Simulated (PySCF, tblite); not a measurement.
**C3H12Ge2Se: geometry, infrared bands and NMR shifts**

Wanted: the infrared bands and NMR shifts of C3H12Ge2Se (`C[CH](C)[GeH2][Se][GeH3]`), by calculation.

Programs: tblite 0.8.0 and PySCF 2.14.0, with density-fitted response routines of our own. Each step states its level of theory. These are calculated values for one molecule in the gas phase, unless marked as measured. Atoms are numbered from 0 throughout.

## 1. The molecule as given

18 atoms, charge 0, multiplicity 1; geometry from: force field or distance geometry start.

Bonds of the start (Å): C0–C1 1.52, C1–C2 1.52, C1–Ge3 1.96, Ge3–Se4 2.35, Se4–Ge5 2.35, C0–H6 1.12, C0–H7 1.11, C0–H8 1.11, C1–H9 1.12, C2–H10 1.10, C2–H11 1.12, C2–H12 1.12, Ge3–H13 1.56, Ge3–H14 1.54, Ge5–H15 1.54, Ge5–H16 1.55, Ge5–H17 1.55.

## 2. Optimising the geometry with GFN2-xTB

The job: settings as JSON, then the geometry in Å.

```
{"job": {"kind": "relax", "xc": "GFN2-xTB", "basis": "xTB"}, "charge": 0, "multiplicity": 1}
C     -1.485300    -1.695400    -0.125200
C     -0.696200    -0.438800     0.226100
C     -1.582400     0.624600     0.852800
Ge     0.192300     0.264700    -1.370100
Se     1.389800     2.221900    -0.847900
Ge     2.837100     1.023000     0.557800
H     -2.280800    -1.447100    -0.873600
H     -1.968500    -2.108900     0.788600
H     -0.815400    -2.468900    -0.550000
H      0.086200    -0.723500     0.978300
H     -0.989000     1.510800     1.138100
H     -2.374200     0.944000     0.125600
H     -2.092900     0.235900     1.772000
H      1.170700    -0.813000    -1.921800
H     -0.882800     0.587300    -2.431100
H      3.350800    -0.242300    -0.159300
H      2.086900     0.615800     1.852400
H      4.044900     1.916200     0.942200
```

The run is started by

```sh
$ OMP_NUM_THREADS=1 python probes_run.py task.json out
```

This one command runs all jobs of the session in turn.

The program printed:

```text
step      E/eV     max force
  0    -533.44599    1.081
  1    -533.52683    0.482
  2    -533.56407    0.326
  3    -533.57526    0.237
  4    -533.58681    0.196
  5    -533.59138    0.146
  6    -533.59530    0.171
  7    -533.59824    0.212
  8    -533.60170    0.173
  9    -533.60448    0.124
 10    -533.60673    0.101
 11    -533.60816    0.124
 12    -533.60901    0.088
 13    -533.60956    0.093
 14    -533.61010    0.085
 15    -533.61080    0.114
 16    -533.61162    0.128
 17    -533.61237    0.081
 18    -533.61297    0.079
 19    -533.61350    0.067
 20    -533.61407    0.102
 21    -533.61473    0.095
 22    -533.61546    0.114
 23    -533.61629    0.144
 24    -533.61710    0.119
 25    -533.61769    0.063
 26    -533.61805    0.064
 27    -533.61838    0.064
 28    -533.61879    0.092
 29    -533.61924    0.087
 30    -533.61960    0.054
 31    -533.61982    0.044
 32    -533.61999    0.047
 33    -533.62022    0.055
 34    -533.62051    0.055
 35    -533.62081    0.055
 36    -533.62104    0.036
 37    -533.62121    0.032
 38    -533.62134    0.031
 39    -533.62150    0.048
 40    -533.62168    0.055
 41    -533.62189    0.045
 42    -533.62206    0.031
 43    -533.62218    0.023
 44    -533.62226    0.023
 45    -533.62234    0.024
 46    -533.62242    0.026
 47    -533.62250    0.021
 48    -533.62257    0.017
 49    -533.62265    0.021
 50    -533.62272    0.024
 51    -533.62278    0.015
 52    -533.62282    0.016
 53    -533.62286    0.015
 54    -533.62292    0.024
 55    -533.62299    0.025
 56    -533.62307    0.020
 57    -533.62313    0.016
 58    -533.62317    0.014
 59    -533.62322    0.020
 60    -533.62328    0.026
 61    -533.62335    0.023
 62    -533.62343    0.020
 63    -533.62351    0.029
 64    -533.62364    0.033
 65    -533.62384    0.043
 66    -533.62409    0.045
 67    -533.62432    0.031
 68    -533.62448    0.030
 69    -533.62464    0.032
 70    -533.62485    0.046
 71    -533.62512    0.047
 72    -533.62538    0.036
 73    -533.62558    0.033
 74    -533.62576    0.035
 75    -533.62594    0.055
 76    -533.62613    0.054
 77    -533.62635    0.033
 78    -533.62671    0.030
 79    -533.62691    0.045
 80    -533.62733    0.050
 81    -533.62758    0.032
 82    -533.62776    0.029
 83    -533.62788    0.033
 84    -533.62803    0.045
 85    -533.62817    0.032
 86    -533.62826    0.025
 87    -533.62831    0.024
 88    -533.62837    0.022
 89    -533.62845    0.030
 90    -533.62852    0.022
 91    -533.62857    0.018
 92    -533.62861    0.020
 93    -533.62867    0.033
 94    -533.62879    0.048
 95    -533.62893    0.047
 96    -533.62905    0.025
 97    -533.62911    0.014
 98    -533.62914    0.014
 99    -533.62917    0.020
100    -533.62921    0.017
101    -533.62925    0.018
102    -533.62929    0.017
103    -533.62933    0.016
104    -533.62938    0.019
105    -533.62944    0.023
106    -533.62951    0.028
107    -533.62958    0.023
108    -533.62964    0.018
109    -533.62969    0.018
110    -533.62972    0.020
111    -533.62975    0.020
112    -533.62978    0.011
113    -533.62979    0.009
```

Hardware: 1 thread of Arm Neoverse V1, shared host.

Relaxation path: (not every step is listed)

```csv
step,energy from step 0 (eV),largest force (eV/Å)
0,0.0000,1.0812
1,-0.0808,0.4820
2,-0.1181,0.3264
3,-0.1293,0.2369
4,-0.1408,0.1965
5,-0.1454,0.1462
6,-0.1493,0.1708
7,-0.1522,0.2117
8,-0.1557,0.1732
18,-0.1670,0.0790
28,-0.1728,0.0916
38,-0.1753,0.0312
48,-0.1766,0.0169
58,-0.1772,0.0140
68,-0.1785,0.0295
78,-0.1807,0.0300
88,-0.1824,0.0225
98,-0.1831,0.0141
108,-0.1836,0.0184
109,-0.1837,0.0182
110,-0.1837,0.0205
111,-0.1838,0.0203
112,-0.1838,0.0114
113,-0.1838,0.0087
```

Close pairs (by a distance rule), those that changed most:

```csv
bond,before (Å),after (Å),change (Å)
Ge5–H17,1.551,1.499,-0.052
C1–Ge3,1.958,2.009,+0.051
Ge5–H16,1.551,1.507,-0.044
Ge5–H15,1.542,1.505,-0.037
Ge3–H13,1.557,1.522,-0.034
C2–H12,1.121,1.089,-0.032
C2–H11,1.122,1.090,-0.032
C0–H6,1.120,1.089,-0.031
```

The next job starts from the end point, and lists it.

## 3. Vibrational analysis with GFN2-xTB

The job: settings as JSON, then the geometry in Å.

```
{"job": {"kind": "ir", "xc": "GFN2-xTB", "basis": "xTB"}, "charge": 0, "multiplicity": 1}
C     -1.494640    -1.720199    -0.144876
C     -0.660284    -0.494873     0.196106
C     -1.492501     0.569250     0.895469
Ge     0.163574     0.262903    -1.471667
Se     1.556396     2.111141    -1.039556
Ge     2.759734     1.085875     0.662171
H     -2.313579    -1.448148    -0.809614
H     -1.917167    -2.156965     0.759300
H     -0.888205    -2.476387    -0.641283
H      0.158275    -0.797843     0.860905
H     -0.879041     1.434375     1.150339
H     -2.300175     0.903530     0.244472
H     -1.930320     0.178304     1.813195
H      0.968372    -0.793451    -2.215844
H     -0.878136     0.763014    -2.452176
H      3.058928    -0.353555     0.339925
H      2.029059     1.111478     1.979504
H      4.050949     1.827869     0.828650
```

The program printed:

```text
mode    cm-1     km/mol
  1      29.1      0.37
  2      37.4      0.12
  3      62.2      0.37
  4      85.3      0.86
  5     115.0      0.01
  6     203.8      0.88
  7     213.7      1.09
  8     216.5      0.15
  9     253.2      3.36
 10     261.6     13.13
 11     271.4     11.73
 12     349.5     15.28
 13     416.0     26.66
 14     465.1     46.67
 15     482.5     24.97
 16     524.9      9.78
 17     596.3     11.99
 18     633.0    487.24
 19     742.4    749.25
 20     807.4    248.72
 21     825.7    167.71
 22     840.6    144.98
 23     926.2      6.06
 24     939.7      4.12
 25     986.7      2.12
 26    1028.8     27.49
 27    1135.6      2.00
 28    1165.5      3.60
 29    1238.7      6.33
 30    1297.2      0.29
 31    1407.7      6.72
 32    1419.2      3.56
 33    1483.8      0.43
 34    1493.3      3.11
 35    1494.4      2.41
 36    1500.6      6.30
 37    1816.4    280.50
 38    1887.3     93.95
 39    1913.1    480.83
 40    1969.8    489.68
 41    2021.6    391.59
 42    2881.3     59.50
 43    2990.8     38.08
 44    3001.3      9.41
 45    3004.7     42.16
 46    3006.9     35.79
 47    3011.8     56.76
 48    3014.3     18.73
```

Which atoms move in the most intense modes:

```csv
cm⁻¹,km/mol,atoms
633,487.2,"H14 49 %, H13 43 %"
742,749.2,"H17 35 %, H15 32 %, H16 29 %"
807,248.7,"H14 49 %, H13 48 %"
826,167.7,"H17 47 %, H15 36 %, H16 15 %"
1816,280.5,"H13 77 %, H14 22 %"
1913,480.8,"H14 75 %, H13 20 %"
1970,489.7,"H16 48 %, H15 48 %"
2022,391.6,"H17 82 %, H15 12 %"
```

## 4. NMR shieldings: PBE0/pcSseg-1

Settings changed since step 3:

```diff
@@ -1,2 +1,2 @@
-{"job": {"kind": "ir", "xc": "GFN2-xTB", "basis": "xTB"}, "charge": 0, "multiplicity": 1}
+{"job": {"kind": "nmr", "xc": "PBE0", "basis": "pcSseg-1"}, "charge": 0, "multiplicity": 1}
 C     -1.494640    -1.720199    -0.144876
```

Method: GIAO PBE0/pcSseg-1 NMR shielding, non-relativistic, gas phase.

The program printed:

```text
coarse grid: 67368 points
cycle   1  E = -6675.3535650220  dE = -2.025e+00  |g| = 1.388e+00  |ddm| = 4.006e+00
cycle   2  E = -6675.3088392621  dE =  4.473e-02  |g| = 1.299e+00  |ddm| = 1.317e+00
cycle   3  E = -6675.4697788643  dE = -1.609e-01  |g| = 2.011e-01  |ddm| = 8.929e-01
cycle   4  E = -6675.4751321405  dE = -5.353e-03  |g| = 5.169e-02  |ddm| = 1.780e-01
cycle   5  E = -6675.4754863532  dE = -3.542e-04  |g| = 8.449e-03  |ddm| = 4.439e-02
cycle   6  E = -6675.4755021341  dE = -1.578e-05  |g| = 1.894e-03  |ddm| = 9.483e-03
cycle   7  E = -6675.4755027208  dE = -5.866e-07  |g| = 6.695e-04  |ddm| = 2.274e-03
final grid: 137240 points
cycle   8  E = -6675.4753840464  dE =  2.074e-08  |g| = 1.016e-03  |ddm| = 2.984e-03
cycle   9  E = -6675.4753837665  dE =  2.798e-07  |g| = 1.536e-03  |ddm| = 3.146e-03
cycle  10  E = -6675.4753843199  dE = -5.533e-07  |g| = 8.195e-05  |ddm| = 1.740e-03
cycle  11  E = -6675.4753843215  dE = -1.611e-09  |g| = 1.463e-05  |ddm| = 9.917e-05
cycle  12  E = -6675.4753843215  dE = -3.001e-11  |g| = 4.532e-06  |ddm| = 1.674e-05
converged SCF energy = -6675.4753843215

GIAO shielding tensors (ppm)
atom      isotropic    diamagn.    paramagn.     s11        s22        s33       span
  0 C      165.693     246.680     -80.987    151.402    157.204    188.474     37.072
  1 C      161.883     249.044     -87.161    152.327    162.134    171.187     18.859
  2 C      166.035     247.869     -81.834    155.633    157.365    185.107     29.474
  3 Ge    1397.724    2756.697   -1358.973   1265.504   1387.406   1540.263    274.759
  4 Se    2451.041    3002.210    -551.169   2307.568   2444.506   2601.048    293.481
  5 Ge    1517.881    2756.358   -1238.477   1403.286   1478.843   1671.514    268.228
  6 H       30.746      30.199       0.548     26.173     28.964     37.103     10.930
  7 H       30.292      29.366       0.926     25.525     27.131     38.219     12.694
  8 H       30.312      30.104       0.209     24.674     28.757     37.506     12.832
  9 H       30.014      34.162      -4.148     24.767     30.857     34.417      9.650
 10 H       29.766      31.319      -1.553     23.218     31.832     34.248     11.030
 11 H       30.803      31.063      -0.260     26.679     28.751     36.979     10.300
 12 H       30.464      30.335       0.129     26.160     26.966     38.266     12.106
 13 H       26.803      30.006      -3.203     19.060     22.736     38.614     19.554
 14 H       27.205      29.951      -2.746     20.033     22.558     39.024     18.991
 15 H       27.363      29.549      -2.185     19.940     23.646     38.504     18.564
 16 H       27.241      29.694      -2.453     19.347     23.428     38.950     19.603
 17 H       27.351      28.267      -0.917     19.539     21.662     40.851     21.312
```

It took 69 s on 1 thread of Arm Neoverse V1, shared host; peak memory 1.1 GiB.

The references, computed at this level on geometries of the same kind, shield at (ppm): ¹H TMS 31.72, ¹³C TMS 186.9, ⁷⁷Se Me2Se 1758, ⁷³Ge GeMe4 1331. Their shielding less the atom's gives the shift. The references are single molecules in the gas phase. Atoms listed in one row are averaged.

```csv
atoms,environment,σ (ppm),δ (ppm)
C1,sp3 CH bonded to Ge,161.9,25.0
"C0, C2",methyl carbon,165.9,21.1
"H13, H14","hydrogen on a germanium bonded to C, Se",27.00,4.71
"H15, H16, H17",hydrogen on a germanium bonded to Se,27.32,4.40
H9,hydrogen on an sp3 CH bonded to Ge,30.01,1.70
"H6, H7, H8, H10, H11, H12",hydrogen on a methyl carbon,30.40,1.32
Ge3,"germanium bonded to C, Se, 2 H",1398,-67
Ge5,"germanium bonded to Se, 3 H",1518,-187
Se4,selenium bonded to 2 Ge,2451,-693
```

Charges from the same density, by scheme (e):

```csv
atoms,Mulliken,IAO,Hirshfeld,ESP fit
"C0, C2",-0.21,-0.41,-0.12,-0.49
C1,-0.61,-0.30,-0.09,0.32
Ge3,0.41,0.49,0.29,0.03
Se4,-0.50,-0.30,-0.14,-0.19
Ge5,0.21,0.37,0.26,0.10
```

Mayer bond orders: C0–C1 1.01, C1–C2 1.01, C1–Ge3 0.90, Ge3–Se4 0.94, Se4–Ge5 0.97.

## 5. What came out

| quantity | value |
| --- | --- |
| strongest single infrared mode (GFN2-xTB) | 742 cm⁻¹, 749 km/mol |
| zero-point energy (GFN2-xTB) | 80.7 kcal/mol |
| ¹³C shifts against TMS (PBE0/pcSseg-1, means over atoms taken as alike) | 25.0, 21.1 ppm |
| ¹H shifts against TMS (PBE0/pcSseg-1, means over atoms taken as alike) | 4.71, 4.40, 1.70, 1.32 ppm |
| ⁷³Ge shifts against GeMe4 (PBE0/pcSseg-1) | -67, -187 ppm |
| ⁷⁷Se shifts against Me2Se (PBE0/pcSseg-1) | -693 ppm |

**Reading.** Relaxing lowered the energy by 0.184 eV in 113 steps; the close pair that moved most is Ge5–H17, from 1.551 to 1.499 Å. No mode is imaginary among the 48: a minimum at this level. The strongest single mode, at 742 cm⁻¹, has its largest shares on H17, H15 and H16 (the list is cut at 3 atoms). GFN2-xTB is a fitted tight-binding method: band positions and strengths are rough. Its intensities can rank the bands wrongly. At PBE0/pcSseg-1: Shielding is most anisotropic at Se4 (span 293 ppm, paramagnetic term -551 ppm). Spin-orbit coupling is left out, which matters for shieldings and couplings at and beside the heavy atoms.
